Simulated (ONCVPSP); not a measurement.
# An ONCV potential for Cl, from input to tests

Task: generate the file, and judge it by its errors in other configurations, its logarithmic derivatives, its ghosts and its cutoff.

Method: ONCVPSP 4.0.1.1 (patched build), PBE, scalar-relativistic.

## Step 1: The atom and the settings

The settings as typed:

| Item | Value |
| --- | --- |
| element | chlorine (Cl, Z = 17) |
| type | optimised norm-conserving Vanderbilt (ONCV) |
| frozen core | [Ne] |
| valence charge | 7 |
| reference configuration | 3s1 3p6 |
| partial waves | 3s: rc 1.15 bohr, ncon 4, nbas 7, qcut 6.1 1/bohr, 2 projectors, debl 1.9 Ha; 3p: rc 1.00 bohr, ncon 4, nbas 7, qcut 7.9 1/bohr, 2 projectors, debl 2.3 Ha; d scattering state at 0.11 Ha: rc 0.95 bohr, ncon 3, nbas 6, qcut 10.8 1/bohr, 2 projectors, debl 2.7 Ha |
| local potential | polynomial inside 0.90 bohr (lpopt 5, dvloc0 4 Ha) |
| core correction | Teter function, fcfact 2.25, rcfact 1.7 |

The nodes and maxima of the atom's own shells, from an earlier all-electron run, set the scale for the radii.

All-electron outer shells of the reference configuration (PBE, scalar-relativistic, ld1.x):

```json
{"shell": "2s", "level (eV)": "-254.06", "outermost node (bohr)": "0.12", "outermost maximum (bohr)": "0.36"}
{"shell": "2p", "level (eV)": "-192.98", "outermost node (bohr)": "–", "outermost maximum (bohr)": "0.30"}
{"shell": "3s", "level (eV)": "-21.35", "outermost node (bohr)": "0.55", "outermost maximum (bohr)": "1.27"}
{"shell": "3p", "level (eV)": "-9.14", "outermost node (bohr)": "0.53", "outermost maximum (bohr)": "1.43"}
```

## Step 2: Generation

Cl.dat

```
# ATOM AND REFERENCE CONFIGURATION
# atsym  z   nc   nv     iexc    psfile
  Cl 17.00    3    2        4      upf
#
#   n    l    f
    1    0    2.00
    2    0    2.00
    2    1    6.00
    3    0    1.00
    3    1    6.00
#
# PSEUDOPOTENTIAL AND OPTIMIZATION
# lmax
    2
#
#   l,   rc,      ep,       ncon, nbas, qcut
    0    1.15    0.00    4    7    6.10
    1    1.00    0.00    4    7    7.90
    2    0.95    0.11    3    6   10.80
#
# LOCAL POTENTIAL
# lloc, lpopt,  rc(5),   dvloc0
    4    5    0.90    4.00
#
# VANDERBILT-KLEINMAN-BYLANDER PROJECTORs
# l, nproj, debl
    0    2    1.90
    1    2    2.30
    2    2    2.70
#
# MODEL CORE CHARGE
# icmod, fcfact, rcfact
    3    2.25    1.70
#
# LOG DERIVATIVE ANALYSIS
# epsh1, epsh2, depsh
   -2.00    5.00    0.02
#
# OUTPUT GRID
# rlmax, drl
    6.00    0.01
#
# TEST CONFIGURATIONS
# ncnf
    4
# nvcnf
#   n    l    f
    2
    3    0    2.00
    3    1    5.00
#
    2
    3    0    2.00
    3    1    4.00
#
    2
    3    0    2.00
    3    1    3.00
#
    2
    3    0    2.00
    3    1    1.00
#
```

Command:

```bash
$ oncvpsp.x < Cl.dat > Cl.out
```

Output in Cl.out (without the consistency checks and plot data):

```text
ONCVPSP  (Optimized Norm-Conservinng Vanderbilt PSeudopotential)
scalar-relativistic version 4.0.1.1, modified

#   n    l    f        energy (Ha)
    1    0    2.00    -1.0115939E+02
    2    0    2.00    -9.3365921E+00
    2    1    6.00    -7.0917689E+00
    3    0    1.00    -7.8450552E-01
    3    1    6.00    -3.3585091E-01

Reference configufation results
  iterations    23
  all-electron total energy (Ha)   -4.60986679D+02

Begin loop to  construct optimized pseudo wave functions
and semi-local pseudopoentials for all angular momenta

   Wellstate for l =  0  n =  4
     eigenvalue =   1.1155
     asymptotic potential =   1.6155
     half-point radius =  2.6177

Calculating optimized projector #   1

 for l=   0

    Fraction of norm inside rc  0.269035
    Optimizing pswf for qcut=   6.10 a_B^-1,  ecut=  18.63 Ha
    Residual kinetic energy error=  3.48D-04 Ha

    Energy error per electron        Cutoff
         Ha          eV             Ha
         0.01000     0.27211       11.42
         0.00100     0.02721       15.94
         0.00010     0.00272       74.85
         0.00001     0.00027       98.44

Calculating optimized projector #   2

 for l=   0

    Fraction of norm inside rc  0.116402
    Optimizing pswf for qcut=   6.10 a_B^-1,  ecut=  18.63 Ha
    Residual kinetic energy error=  4.50D-03 Ha

    Energy error per electron        Cutoff
         Ha          eV             Ha
         0.01000     0.27211       11.98
         0.00100     0.02721       65.58
         0.00010     0.00272      123.71
         0.00001     0.00027      142.01

   Wellstate for l =  1  n =  4
     eigenvalue =   1.9641
     asymptotic potential =   2.4641
     half-point radius =  2.3294

Calculating optimized projector #   1

 for l=   1

    Fraction of norm inside rc  0.114124
    Optimizing pswf for qcut=   7.88 a_B^-1,  ecut=  31.05 Ha
    Residual kinetic energy error=  7.17D-03 Ha

    Energy error per electron        Cutoff
         Ha          eV             Ha
         0.01000     0.27211       26.15
         0.00100     0.02721      124.43
         0.00010     0.00272      152.13
         0.00001     0.00027      218.61

Calculating optimized projector #   2

 for l=   1

    Fraction of norm inside rc  0.103888
    Optimizing pswf for qcut=   7.88 a_B^-1,  ecut=  31.05 Ha
    Residual kinetic energy error=  2.61D-02 Ha

    Energy error per electron        Cutoff
         Ha          eV             Ha
         0.01000     0.27211       52.14
         0.00100     0.02721      184.80
         0.00010     0.00272      215.51
         0.00001     0.00027      317.49

   Wellstate for l =  2  n =  3
     eigenvalue =   0.1100
     asymptotic potential =   0.6100
     half-point radius = 14.9498

   Wellstate for l =  2  n =  4
     eigenvalue =   2.8100
     asymptotic potential =   3.3100
     half-point radius =  2.2277

Calculating optimized projector #   1

 for l=   2

    Fraction of norm inside rc  0.005876
    Optimizing pswf for qcut=  10.78 a_B^-1,  ecut=  58.11 Ha
    Residual kinetic energy error=  6.07D-06 Ha

    Energy error per electron        Cutoff
         Ha          eV             Ha
         0.01000     0.27211        9.82
         0.00100     0.02721       26.90
         0.00010     0.00272       42.59
         0.00001     0.00027       55.14

Calculating optimized projector #   2

 for l=   2

    Fraction of norm inside rc  0.157176
    Optimizing pswf for qcut=  10.78 a_B^-1,  ecut=  58.11 Ha
    Residual kinetic energy error=  6.21D-04 Ha

    Energy error per electron        Cutoff
         Ha          eV             Ha
         0.01000     0.27211       41.86
         0.00100     0.02721       55.46
         0.00010     0.00272       88.59
         0.00001     0.00027      156.45

Construct Vanderbilt / Kleinmman-Bylander projectors

B matrix Hermiticity error, ll=   0
   1   2    1.3976E-04

  Orthonormal projector coefficients  2.1504E+01  4.8617E+00

B matrix Hermiticity error, ll=   1
   1   2    1.3471E-04

  Orthonormal projector coefficients -3.6027E+01  4.9435E+00

B matrix Hermiticity error, ll=   2
   1   2    2.8361E-05

  Orthonormal projector coefficients -6.5683E+00 -2.0175E+00

Model core correction analysis
  based on d2Exc/dn_idn_j

d2excae - all-electron derivatives

   -3.624453D-02   -2.993989D-02
   -2.994075D-02   -2.740346D-02

d2excps - pseudofunction derivatives with no core correction

   -3.844857D-02   -3.139615D-02
   -3.139761D-02   -2.841509D-02

rms 2nd derivative error    1.590936E-03

rmatch, rhocmatch    0.8396    2.7100

Teter function model core charge with specified parameters

d2excps - pseudofunction derivatives with core correction

   -3.378701D-02   -2.825896D-02
   -2.825965D-02   -2.623027D-02

rms 2nd derivative error    1.807443E-03

Pseudoatom total energy  -14.590170

Diagnostic tests using Vanderbilt-Kleinman-Bylander pseudopotentials
  1 or more projectors used as specified by nproj input data

   l    rcore       rmatch      e in        delta e   norm test  slope test

   0   1.1527921   1.1877934  -0.7845055  -0.0000052   1.0000459   1.0000052
   0   1.1527921   1.1877934   1.1154945   0.0000229   1.0002693   1.0002693

   1   1.0046099   1.0351120  -0.3358509   0.0000203   1.0000728   1.0000587
run_diag: lschvkbbe ERROR   2   2   1  60  1.96414909E+00  1.71773418E+00
   1   1.0046099   1.0351120   1.9641491  -0.2464149   0.0665916   0.1052524

   2   0.9519532   0.9808566   0.1100000  -0.0001583   1.0001172   1.0001172
   2   0.9519532   0.9808566   2.8100000  -0.0000653   1.0002093   1.0002093

 Testing for bound ghosts
   n   l    E NL Schr. Eq   E Basis Diag.   E Cutoff

   1   0       -0.784511       -0.762730    140.02

       1                       -5.097870    217.31  WARNING - GHOST(-)
   2   1       -0.335831       -0.211386    217.31

 Testing for highly-localized positive-energy ghosts
       l    <radius>/rc     E Basis Diag.   E Cutoff

       0        0.775271        3.400445    140.02  WARNING - GHOST(+)

Test configuration 0

   n   l     f        eae           eps        diff
   1   0  2.0000 -101.15939060
   2   0  2.0000   -9.33659213
   2   1  6.0000   -7.09176892
   3   0  1.0000   -0.78450552   -0.78451074   -5.22D-06
   3   1  6.0000   -0.33585091   -0.33583061    2.03D-05

    Total energies and differences
      AE_ref= -4.60986679D+02  AE_tst= -4.60986679D+02  dif=  0.00D+00
      PS_ref= -1.45901704D+01  PS_tst= -1.45901704D+01  dif= -1.95D-14
      PSP excitation error=  1.95D-14

Test configuration 1

   n   l     f        eae           eps        diff
   1   0  2.0000 -101.10868280
   2   0  2.0000   -9.28644538
   2   1  6.0000   -7.04225176
   3   0  2.0000   -0.76041725   -0.76039212    2.51D-05
   3   1  5.0000   -0.31586689   -0.31577483    9.21D-05

    Total energies and differences
      AE_ref= -4.60986679D+02  AE_tst= -4.61433302D+02  dif= -4.47D-01
      PS_ref= -1.45901704D+01  PS_tst= -1.50368523D+01  dif= -4.47D-01
      PSP excitation error=  5.83D-05

Test configuration 2

   n   l     f        eae           eps        diff
   1   0  2.0000 -101.58997250
   2   0  2.0000   -9.75782389
   2   1  6.0000   -7.51474620
   3   0  2.0000   -1.17943899   -1.17942880    1.02D-05
   3   1  4.0000   -0.71388463   -0.71370299    1.82D-04

    Total energies and differences
      AE_ref= -4.60986679D+02  AE_tst= -4.60923400D+02  dif=  6.33D-02
      PS_ref= -1.45901704D+01  PS_tst= -1.45270432D+01  dif=  6.31D-02
      PSP excitation error=  1.52D-04

Test configuration 3

   n   l     f        eae           eps        diff
   1   0  2.0000 -102.16287788
   2   0  2.0000  -10.31132582
   2   1  6.0000   -8.07035097
   3   0  2.0000   -1.65066312   -1.65080537   -1.42D-04
   3   1  3.0000   -1.16439521   -1.16417633    2.19D-04

    Total energies and differences
      AE_ref= -4.60986679D+02  AE_tst= -4.59988241D+02  dif=  9.98D-01
      PS_ref= -1.45901704D+01  PS_tst= -1.35920219D+01  dif=  9.98D-01
      PSP excitation error=  2.90D-04

Test configuration 4

   n   l     f        eae           eps        diff
   1   0  2.0000 -103.55345251
   2   0  2.0000  -11.62888412
   2   1  6.0000   -9.39564964
   3   0  2.0000   -2.71129017   -2.71307756   -1.79D-03
   3   1  1.0000   -2.18760453   -2.18825784   -6.53D-04

    Total energies and differences
      AE_ref= -4.60986679D+02  AE_tst= -4.56660580D+02  dif=  4.33D+00
      PS_ref= -1.45901704D+01  PS_tst= -1.02640649D+01  dif=  4.33D+00
      PSP excitation error= -6.38D-06
```

It took 4.3 s on 1 thread of Neoverse-N1, shared host.

All-electron and pseudo partial waves u(r) = r·R(r), from the program's wave files:

```csv
r (bohr),3s AE,3s PS
0.057,0.2269,0.0126
0.115,0.0250,0.0270
0.172,-0.2124,0.0441
0.230,-0.3745,0.0662
0.288,-0.4372,0.0946
0.345,-0.4178,0.1296
0.402,-0.3405,0.1723
0.460,-0.2246,0.2232
0.518,-0.0887,0.2805
0.575,0.0512,0.3414
0.632,0.1886,0.4051
0.690,0.3197,0.4711
0.747,0.4364,0.5358
0.805,0.5409,0.6002
0.862,0.6292,0.6609
0.920,0.7043,0.7185
0.977,0.7643,0.7692
1.035,0.8120,0.8131
1.092,0.8467,0.8467
1.150,0.8709,0.8708
1.208,0.8851,0.8850
1.265,0.8905,0.8904
1.322,0.8886,0.8886
1.380,0.8805,0.8804
1.438,0.8669,0.8668
1.495,0.8493,0.8493
```

Densities times 4π (e/bohr³); a dash where the program caps the true core:

```
r (bohr)  pseudo valence  true core  model core
   0.057           0.114          –       6.067
   0.172          0.5031          –       5.824
   0.288          0.9558          –       5.359
   0.402           1.499          –       4.736
   0.518           2.088          –       3.999
   0.632           2.375          –        3.24
   0.747           2.489      6.066       2.502
   0.862           2.761      2.231       1.839
   0.977           3.057     0.8184       1.283
   1.092            3.08     0.3008      0.8454
   1.208           2.863     0.1096      0.5207
   1.322           2.526    0.04083      0.3016
   1.438           2.143    0.01498      0.1592
```

## Step 3: Transferability, from the output's test configurations

The tests as a table, with energies relative to 3s1 3p6.

```tsv
valence configuration	charge	ΔE all-electron (eV)	error AE − PS (meV)
3s2 3p5	0	-12.153	+1.6
3s2 3p4	+1	1.722	+4.1
3s2 3p3	+2	27.169	+7.9
3s2 3p1	+4	117.719	-0.2
```

## Step 4: Logarithmic derivatives

Taken from the files of the generation run. The phase is arctan(r·R′/R) of the radial function R, unwrapped, with energies in Ha. A pole is an energy at which the radial function vanishes at the test radius. The pseudo phase is shifted by a multiple of π to meet the all-electron one at the reference energy. Levels narrower than the energy grid can be missing from the poles. The last column is the largest difference on the grid between −0.5 and +0.5 Ha.

```tsv
channel	radius (bohr)	reference (Ha)	poles AE	poles PS	window around the reference with phases within 0.05 rad (Ha)	largest difference near zero (rad)
s	1.17	-0.78	none	3.46	below 3.4	0.000
p	1.02	-0.34	none	none	the whole range	0.000
d	0.96	0.11	none	none	the whole range	0.000
```

Phases (rad) along the scan:

| E (Ha) | d AE | d PS | s AE | s PS |
| --- | --- | --- | --- | --- |
| -1.98 | 0.783 | 0.783 | 0.267 | 0.265 |
| -1.62 | 0.705 | 0.705 | 0.023 | 0.022 |
| -1.26 | 0.610 | 0.610 | -0.240 | -0.240 |
| -0.90 | 0.494 | 0.494 | -0.489 | -0.489 |
| -0.54 | 0.354 | 0.354 | -0.701 | -0.701 |
| -0.18 | 0.189 | 0.189 | -0.869 | -0.869 |
| 0.18 | 0.001 | 0.001 | -0.999 | -0.999 |
| 0.54 | -0.199 | -0.199 | -1.100 | -1.100 |
| 0.90 | -0.397 | -0.397 | -1.180 | -1.180 |
| 1.26 | -0.579 | -0.579 | -1.244 | -1.244 |
| 1.62 | -0.737 | -0.737 | -1.296 | -1.296 |
| 1.98 | -0.870 | -0.870 | -1.340 | -1.340 |
| 2.34 | -0.980 | -0.980 | -1.377 | -1.379 |
| 2.70 | -1.071 | -1.071 | -1.409 | -1.413 |
| 3.06 | -1.147 | -1.147 | -1.436 | -1.450 |
| 3.42 | -1.210 | -1.210 | -1.461 | -1.534 |
| 3.78 | -1.264 | -1.264 | -1.483 | -4.561 |
| 4.14 | -1.310 | -1.310 | -1.504 | -4.612 |
| 4.50 | -1.350 | -1.350 | -1.522 | -4.636 |
| 4.86 | -1.385 | -1.385 | -1.540 | -4.655 |

## Step 5: Plane-wave cutoff and ghosts

Read off the output, the cutoffs (Ha) at which the residual kinetic energy of the hardest occupied pseudo-wave falls to 1 and 0.1 mHa per electron: 124 Ha and 152 Ha.

The program's own ghost test: GHOST(-) flagged for p at -138.7 eV; GHOST(+) flagged for s at 92.5 eV.

Cutoff (Ha) at which the first wave of each channel reaches a given error (Ha per electron):

```
  error     s      p     d
1.0e-02  11.4   26.1   9.8
3.2e-03  13.6   67.0  18.1
1.0e-03  15.9  124.4  26.9
3.2e-04  20.8  140.1  35.3
1.0e-04  74.8  152.1  42.6
3.2e-05  88.7  191.5  49.1
1.0e-05  98.4  218.6  55.1
```

## Step 6: Results

```
                                                quantity                  value
  cutoffs for 1 and 0.1 mHa per electron, occupied waves      124 Ha and 152 Ha
                                            bound ghosts        p at -138.72 eV
                                          GHOST(+) flags             s at 93 eV
                            largest test error (AE − PS)  +7.9 meV, for 3s2 3p3
largest phase difference near zero energy, channels read              0.000 rad
 rms error of d²Exc/dn², without and with the model core      1.59 and 1.81 mHa
```

In words: It has a bound ghost (p), a state that the atom doesn't have, and that rules the file out. By total energies transferability is good: the largest error is 7.9 meV on 27.2 eV, for 3s2 3p3. Atomic tests can pass in spite of a ghost, since they solve only for the levels asked. By its cutoff, 124 Ha for the looser tolerance, it is very hard. At the looser tolerance the 3p wave is the slowest; 3s needs 16 Ha. Near zero energy the phases of the channels with partial waves agree within 0.001 rad. The program also flags highly localised states, GHOST(+) (s).
